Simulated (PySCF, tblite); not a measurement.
# C6H8BBrF2: geometry, infrared bands and NMR shifts

Wanted: the infrared bands and NMR shifts of C6H8BBrF2 (`C/C=C/C/C(=C\Br)B(F)F`), by calculation.

The runs use tblite 0.8.0 and PySCF 2.14.0, with density-fitted response routines of our own; the level of theory stands in each step. All values are computed, except where a source is named. Atoms count from 0, in the outputs and in this text.

## 1. The molecule as given

18 atoms, charge 0, multiplicity 1; geometry from: force field or distance geometry start.

Bonds of the start (Å): C0–C1 1.49, C1–C2 1.32, C2–C3 1.52, C3–C4 1.49, C4–C5 1.33, C5–Br6 1.93, C4–B7 1.55, B7–F8 1.44, B7–F9 1.44, C0–H10 1.10, C0–H11 1.10, C0–H12 1.12, C1–H13 1.10, C2–H14 1.08, C3–H15 1.08, C3–H16 1.12, C5–H17 1.10.

## 2. Optimising the geometry with GFN2-xTB

Job settings and geometry (Å):

```
{"job": {"kind": "relax", "xc": "GFN2-xTB", "basis": "xTB"}, "charge": 0, "multiplicity": 1}
C      2.983800    -0.042600     0.653900
C      1.733400     0.371900    -0.035600
C      0.733000    -0.460400    -0.261700
C     -0.456200     0.146400    -0.979600
C     -1.707500     0.051400    -0.176500
C     -2.396600     1.130400     0.180600
Br    -1.768900     2.891700    -0.309500
B     -2.282200    -1.322900     0.263000
F     -2.711500    -2.300900    -0.703900
F     -2.398900    -1.646900     1.663400
H      2.830900    -0.659900     1.556800
H      3.646200    -0.605800    -0.020900
H      3.537600     0.898200     0.925200
H      1.677100     1.421700    -0.349200
H      0.748200    -1.498000     0.038800
H     -0.265400     1.140800    -1.357900
H     -0.591000    -0.517800    -1.868700
H     -3.320900     1.009000     0.770100
```

The run is started by

```sh
> OMP_NUM_THREADS=1 python probes_run.py task.json out
```

This one command runs all jobs of the session in turn.

The program printed:

```text
step      E/eV     max force
  0    -863.15635    3.561
  1    -863.66904    2.180
  2    -863.83320    2.437
  3    -863.90853    0.861
  4    -863.95800    0.349
  5    -863.97794    0.497
  6    -863.98879    0.380
  7    -863.99776    0.236
  8    -864.00686    0.249
  9    -864.01160    0.186
 10    -864.01481    0.147
 11    -864.01743    0.135
 12    -864.02063    0.199
 13    -864.02494    0.204
 14    -864.03017    0.185
 15    -864.03664    0.243
 16    -864.04462    0.253
 17    -864.05284    0.238
 18    -864.06017    0.200
 19    -864.06715    0.209
 20    -864.07350    0.204
 21    -864.08022    0.212
 22    -864.08686    0.201
 23    -864.09232    0.196
 24    -864.09727    0.210
 25    -864.10339    0.213
 26    -864.10922    0.303
 27    -864.11664    0.283
 28    -864.12215    0.205
 29    -864.12864    0.179
 30    -864.13217    0.227
 31    -864.14019    0.266
 32    -864.14503    0.184
 33    -864.15001    0.263
 34    -864.15448    0.306
 35    -864.16018    0.212
 36    -864.16751    0.190
 37    -864.17045    0.132
 38    -864.17435    0.154
 39    -864.17939    0.155
 40    -864.18297    0.153
 41    -864.18615    0.120
 42    -864.18870    0.139
 43    -864.19081    0.106
 44    -864.19217    0.112
 45    -864.19320    0.087
 46    -864.19419    0.066
 47    -864.19510    0.083
 48    -864.19604    0.080
 49    -864.19700    0.070
 50    -864.19796    0.066
 51    -864.19891    0.067
 52    -864.19995    0.081
 53    -864.20110    0.103
 54    -864.20216    0.100
 55    -864.20289    0.134
 56    -864.20361    0.059
 57    -864.20428    0.049
 58    -864.20524    0.052
 59    -864.20606    0.061
 60    -864.20708    0.067
 61    -864.20797    0.082
 62    -864.20910    0.108
 63    -864.21064    0.108
 64    -864.21242    0.083
 65    -864.21379    0.089
 66    -864.21475    0.079
 67    -864.21573    0.103
 68    -864.21689    0.080
 69    -864.21800    0.093
 70    -864.21881    0.085
 71    -864.21952    0.062
 72    -864.22005    0.037
 73    -864.22035    0.043
 74    -864.22058    0.027
 75    -864.22070    0.030
 76    -864.22085    0.030
 77    -864.22104    0.034
 78    -864.22126    0.035
 79    -864.22143    0.028
 80    -864.22158    0.028
 81    -864.22174    0.026
 82    -864.22190    0.028
 83    -864.22203    0.029
 84    -864.22211    0.021
 85    -864.22217    0.019
 86    -864.22224    0.025
 87    -864.22232    0.023
 88    -864.22241    0.025
 89    -864.22249    0.022
 90    -864.22259    0.032
 91    -864.22274    0.043
 92    -864.22296    0.043
 93    -864.22326    0.048
 94    -864.22365    0.055
 95    -864.22411    0.064
 96    -864.22460    0.086
 97    -864.22498    0.057
 98    -864.22526    0.030
 99    -864.22542    0.029
100    -864.22558    0.034
101    -864.22578    0.038
102    -864.22595    0.030
103    -864.22606    0.027
104    -864.22616    0.025
105    -864.22631    0.031
106    -864.22656    0.039
107    -864.22689    0.036
108    -864.22720    0.038
109    -864.22741    0.039
110    -864.22759    0.042
111    -864.22779    0.034
112    -864.22810    0.027
113    -864.22821    0.022
114    -864.22832    0.020
115    -864.22839    0.015
116    -864.22846    0.013
117    -864.22850    0.013
118    -864.22854    0.013
119    -864.22859    0.014
120    -864.22865    0.017
121    -864.22873    0.018
122    -864.22884    0.022
123    -864.22900    0.024
124    -864.22925    0.027
125    -864.22960    0.031
126    -864.22995    0.034
127    -864.23016    0.025
128    -864.23023    0.015
129    -864.23027    0.011
130    -864.23031    0.012
131    -864.23033    0.014
132    -864.23035    0.016
133    -864.23036    0.012
134    -864.23037    0.009
```

The steps of the relaxation: (not every step is listed)

```csv
step,energy from step 0 (eV),largest force (eV/Å)
0,0.0000,3.5615
1,-0.5127,2.1800
2,-0.6769,2.4368
3,-0.7522,0.8613
4,-0.8016,0.3493
5,-0.8216,0.4975
6,-0.8324,0.3801
7,-0.8414,0.2358
8,-0.8505,0.2493
20,-0.9171,0.2044
32,-0.9887,0.1840
44,-1.0358,0.1120
56,-1.0473,0.0590
68,-1.0605,0.0796
80,-1.0652,0.0280
92,-1.0666,0.0433
104,-1.0698,0.0247
116,-1.0721,0.0132
128,-1.0739,0.0154
129,-1.0739,0.0110
130,-1.0740,0.0120
131,-1.0740,0.0140
132,-1.0740,0.0162
133,-1.0740,0.0124
134,-1.0740,0.0087
```

Distances of close pairs at the start and the end, largest changes first:

```csv
bond,before (Å),after (Å),change (Å)
B7–F8,1.441,1.316,-0.124
B7–F9,1.442,1.320,-0.122
C5–Br6,1.933,1.877,-0.056
C0–H12,1.125,1.090,-0.035
C3–H16,1.118,1.092,-0.026
C5–H17,1.103,1.079,-0.024
C3–C4,1.490,1.508,+0.018
C0–H10,1.104,1.087,-0.017
```

The end geometry stands in the next job.

## 3. Harmonic vibrations with GFN2-xTB

Job settings and geometry (Å):

```
{"job": {"kind": "ir", "xc": "GFN2-xTB", "basis": "xTB"}, "charge": 0, "multiplicity": 1}
C      2.932558     0.093203     0.645555
C      1.709929     0.411507    -0.146200
C      0.714250    -0.432382    -0.357154
C     -0.527321    -0.093683    -1.136037
C     -1.685856    -0.009726    -0.173831
C     -2.072951     1.141004     0.385736
Br    -1.299215     2.813890     0.030178
B     -2.418825    -1.315722     0.246807
F     -2.105346    -2.499617    -0.236124
F     -3.413750    -1.327413     1.114622
H      2.904509    -0.927755     1.017609
H      3.822697     0.221190     0.030843
H      3.016072     0.775491     1.490937
H      1.673712     1.409036    -0.565401
H      0.736526    -1.429005     0.063936
H     -0.393022     0.855905    -1.656133
H     -0.724099    -0.880116    -1.867348
H     -2.878626     1.200509     1.100348
```

The program printed:

```text
mode    cm-1     km/mol
  1      17.3      0.07
  2      43.1      0.09
  3      56.4      0.35
  4      96.3      1.78
  5     117.3      3.12
  6     153.8      6.23
  7     174.1      0.77
  8     187.7      1.66
  9     250.8      4.53
 10     277.9      5.13
 11     309.4      1.64
 12     372.0      3.40
 13     451.0     18.08
 14     489.6     13.70
 15     497.4     17.95
 16     612.6     61.20
 17     699.3      8.13
 18     721.3      0.82
 19     761.7      3.53
 20     788.5      8.00
 21     920.5      1.89
 22     968.9     13.86
 23    1005.1     17.81
 24    1042.3      1.20
 25    1053.1     20.42
 26    1104.5     14.46
 27    1127.8     51.82
 28    1168.2     38.06
 29    1238.5     48.90
 30    1252.6     31.88
 31    1276.3    273.06
 32    1294.0     24.85
 33    1298.5     90.11
 34    1309.5    553.91
 35    1401.6      5.59
 36    1463.1      4.69
 37    1475.3      4.46
 38    1483.0      6.19
 39    1599.3    191.09
 40    1736.0      3.34
 41    2978.0     13.88
 42    2990.0     26.01
 43    3002.8     23.44
 44    3017.5     23.90
 45    3042.2      5.85
 46    3054.6      1.33
 47    3066.1    101.99
 48    3082.8      5.84
```

Which atoms move in the most intense modes:

```csv
cm⁻¹,km/mol,atoms
613,61.2,"C4 45 %, B7 28 %"
1128,51.8,"C1 28 %, C0 17 %, H10 14 %, H15 12 %"
1238,48.9,"H17 62 %, B7 15 %"
1276,273.1,"B7 67 %, F9 13 %, F8 10 %"
1298,90.1,"H15 22 %, H14 16 %, C3 16 %, H13 13 %"
1310,553.9,"B7 38 %, C4 24 %, H15 12 %"
1599,191.1,"C4 56 %, C5 40 %"
3066,102.0,"H14 46 %, H13 39 %"
```

## 4. Shielding tensors: PBE0/pcSseg-1

Settings changed since step 3:

```diff
@@ -1,2 +1,2 @@
-{"job": {"kind": "ir", "xc": "GFN2-xTB", "basis": "xTB"}, "charge": 0, "multiplicity": 1}
+{"job": {"kind": "nmr", "xc": "PBE0", "basis": "pcSseg-1"}, "charge": 0, "multiplicity": 1}
 C      2.932558     0.093203     0.645555
```

With the program's defaults for keys left out, this is: GIAO PBE0/pcSseg-1 NMR shielding, non-relativistic, gas phase.

The program printed:

```text
coarse grid: 73968 points
cycle   1  E = -3031.0181071124  dE =  6.397e-02  |g| = 9.671e-01  |ddm| = 3.984e+00
cycle   2  E = -3030.9620186894  dE =  5.609e-02  |g| = 9.990e-01  |ddm| = 1.064e+00
cycle   3  E = -3031.1093257886  dE = -1.473e-01  |g| = 2.065e-01  |ddm| = 7.312e-01
cycle   4  E = -3031.1155425270  dE = -6.217e-03  |g| = 8.059e-02  |ddm| = 1.866e-01
cycle   5  E = -3031.1169437602  dE = -1.401e-03  |g| = 2.287e-02  |ddm| = 7.876e-02
cycle   6  E = -3031.1170532181  dE = -1.095e-04  |g| = 5.129e-03  |ddm| = 1.881e-02
cycle   7  E = -3031.1170588669  dE = -5.649e-06  |g| = 1.760e-03  |ddm| = 6.930e-03
final grid: 157720 points
cycle   8  E = -3031.1169903606  dE =  1.521e-06  |g| = 3.005e-03  |ddm| = 6.079e-03
cycle   9  E = -3031.1169852286  dE =  5.132e-06  |g| = 5.343e-03  |ddm| = 8.681e-03
cycle  10  E = -3031.1169928461  dE = -7.618e-06  |g| = 3.603e-04  |ddm| = 5.296e-03
cycle  11  E = -3031.1169928785  dE = -3.243e-08  |g| = 7.037e-05  |ddm| = 3.660e-04
cycle  12  E = -3031.1169928796  dE = -1.040e-09  |g| = 1.552e-05  |ddm| = 7.033e-05
cycle  13  E = -3031.1169928796  dE = -4.547e-11  |g| = 2.945e-06  |ddm| = 1.355e-05
converged SCF energy = -3031.1169928796

GIAO shielding tensors (ppm)
atom      isotropic    diamagn.    paramagn.     s11        s22        s33       span
  0 C      164.812     247.080     -82.268    152.436    155.165    186.834     34.398
  1 C       49.911     256.381    -206.470    -57.956     58.714    148.976    206.932
  2 C       53.637     259.142    -205.506    -55.052     73.452    142.510    197.562
  3 C      148.121     246.677     -98.557    131.159    150.691    162.512     31.353
  4 C       43.352     260.808    -217.456    -63.548     30.434    163.171    226.718
  5 C       29.349     250.391    -221.041    -76.026     45.045    119.029    195.055
  6 Br    2053.045    3124.394   -1071.349   1423.960   2181.329   2553.845   1129.886
  7 B       78.199     194.229    -116.030     69.023     79.853     85.719     16.696
  8 F      258.845     468.903    -210.057    105.510    296.355    374.671    269.161
  9 F      264.093     466.495    -202.402    100.999    310.579    380.701    279.701
 10 H       30.052      29.776       0.275     26.181     29.556     34.418      8.237
 11 H       29.822      27.040       2.782     25.814     27.400     36.253     10.439
 12 H       29.821      28.638       1.183     25.593     28.356     35.512      9.919
 13 H       25.606      33.749      -8.143     22.399     24.049     30.371      7.972
 14 H       26.090      34.815      -8.725     22.844     25.301     30.125      7.281
 15 H       28.264      31.800      -3.536     24.814     29.225     30.751      5.937
 16 H       28.710      30.735      -2.026     24.949     27.138     34.042      9.093
 17 H       24.168      29.912      -5.744     18.550     23.856     30.100     11.550
```

Run time: 66 s. Hardware: 1 thread of Arm Neoverse V1, shared host; peak memory 1 GiB.

Shifts follow as δ = σ(reference) − σ, with reference shieldings (ppm) from runs at the same level and on the same kind of geometry: 1H TMS 31.72, 13C TMS 186.9, 19F CFCl3 170.9, 11B BF3·OEt2 100.1, 79Br HBr 2622. The references are single molecules in the gas phase, so shifts against H2O, NH3, PH3, H3PO4 or CFCl3 are not on the usual liquid scales and can be off by tens of ppm. Atoms listed in one row are averaged.

```csv
atoms,environment,σ (ppm),δ (ppm),δ scaled to CDCl3
C5,alkene CH,29.3,157.6,137.0
C4,fully substituted alkene carbon,43.4,143.6,138.2
C1,alkene CH,49.9,137.0,131.8
C2,alkene CH,53.6,133.3,128.2
C3,allylic sp3 CH2,148.1,38.8,36.0
C0,allylic methyl carbon,164.8,22.1,19.7
H17,hydrogen on an alkene CH,24.17,7.55,7.22
H13,hydrogen on an alkene CH,25.61,6.11,5.87
H14,hydrogen on an alkene CH,26.09,5.63,5.41
"H15, H16",hydrogen on an allylic sp3 CH2,28.49,3.23,3.15
"H10, H11, H12",hydrogen on an allylic methyl carbon,29.90,1.82,1.82
Br6,bromine bonded to C,2053,569,–
B7,"boron bonded to C, 2 F",78.2,21.9,–
"F8, F9",fluorine bonded to B,261.5,-90.5,–
```

The scaled column applies a straight-line fit of computed shieldings to shifts measured in CDCl3, with any fitted terms for Cl, Br or S neighbours, and one for carbons that bear F (root-mean-square error 0.16 ppm for H, 1.9 ppm for C).

Charges from the same density, by scheme (e):

```csv
atoms,Mulliken,IAO,Hirshfeld,ESP fit
C0,-0.21,-0.42,-0.12,-0.47
C1,-0.20,-0.13,-0.04,0.02
C2,-0.18,-0.16,-0.06,-0.22
C3,-0.09,-0.26,-0.08,-0.35
C4,-0.40,-0.18,-0.09,0.08
C5,-0.04,-0.18,-0.03,-0.40
Br6,-0.08,0.04,0.03,0.03
B7,0.79,0.71,0.30,0.64
"F8, F9",-0.28,-0.31,-0.13,-0.28
```

Mayer bond orders: C0–C1 1.06, C1–C2 1.89, C2–C3 1.02, C3–C4 1.02, C4–C5 1.77, C5–Br6 1.08, C4–B7 0.94, B7–F8 1.11, B7–F9 1.12.

## 5. What came out

| quantity | value |
| --- | --- |
| strongest single infrared mode (GFN2-xTB) | 1310 cm⁻¹, 554 km/mol |
| zero-point energy (GFN2-xTB) | 80.8 kcal/mol |
| 13C shifts against TMS (PBE0/pcSseg-1) | 157.6, 143.6, 137.0, 133.3, 38.8, 22.1 ppm |
| 1H shifts against TMS (PBE0/pcSseg-1, means over atoms taken as alike) | 7.55, 6.11, 5.63, 3.23, 1.82 ppm |
| 79Br shifts against HBr (PBE0/pcSseg-1) | 569 ppm |
| 11B shifts against BF3·OEt2 (PBE0/pcSseg-1) | 21.9 ppm |
| 19F shifts against CFCl3 (PBE0/pcSseg-1, means over atoms taken as alike) | -90.5 ppm |

What this shows: The optimisation took 134 steps and gained 1.074 eV; among the close pairs (by a distance rule), B7–F8 changed most, from 1.441 to 1.316 Å. No mode is imaginary among the 48: a minimum at this level. The strongest single mode, at 1310 cm⁻¹, is carried by B7, C4, H15. GFN2-xTB is a fitted tight-binding method: band positions and strengths are rough. Its intensities can rank the bands wrongly. C5 stands next to heavy halogen, whose spin-orbit shielding this run leaves out, so the computed shift lies too far downfield, most of all for carbon beside Br or I. At PBE0/pcSseg-1: The largest span, 1130 ppm, is at Br6, where the paramagnetic term is -1071 ppm. Spin-orbit coupling is left out, which matters for shieldings and couplings at and beside the heavy atoms.
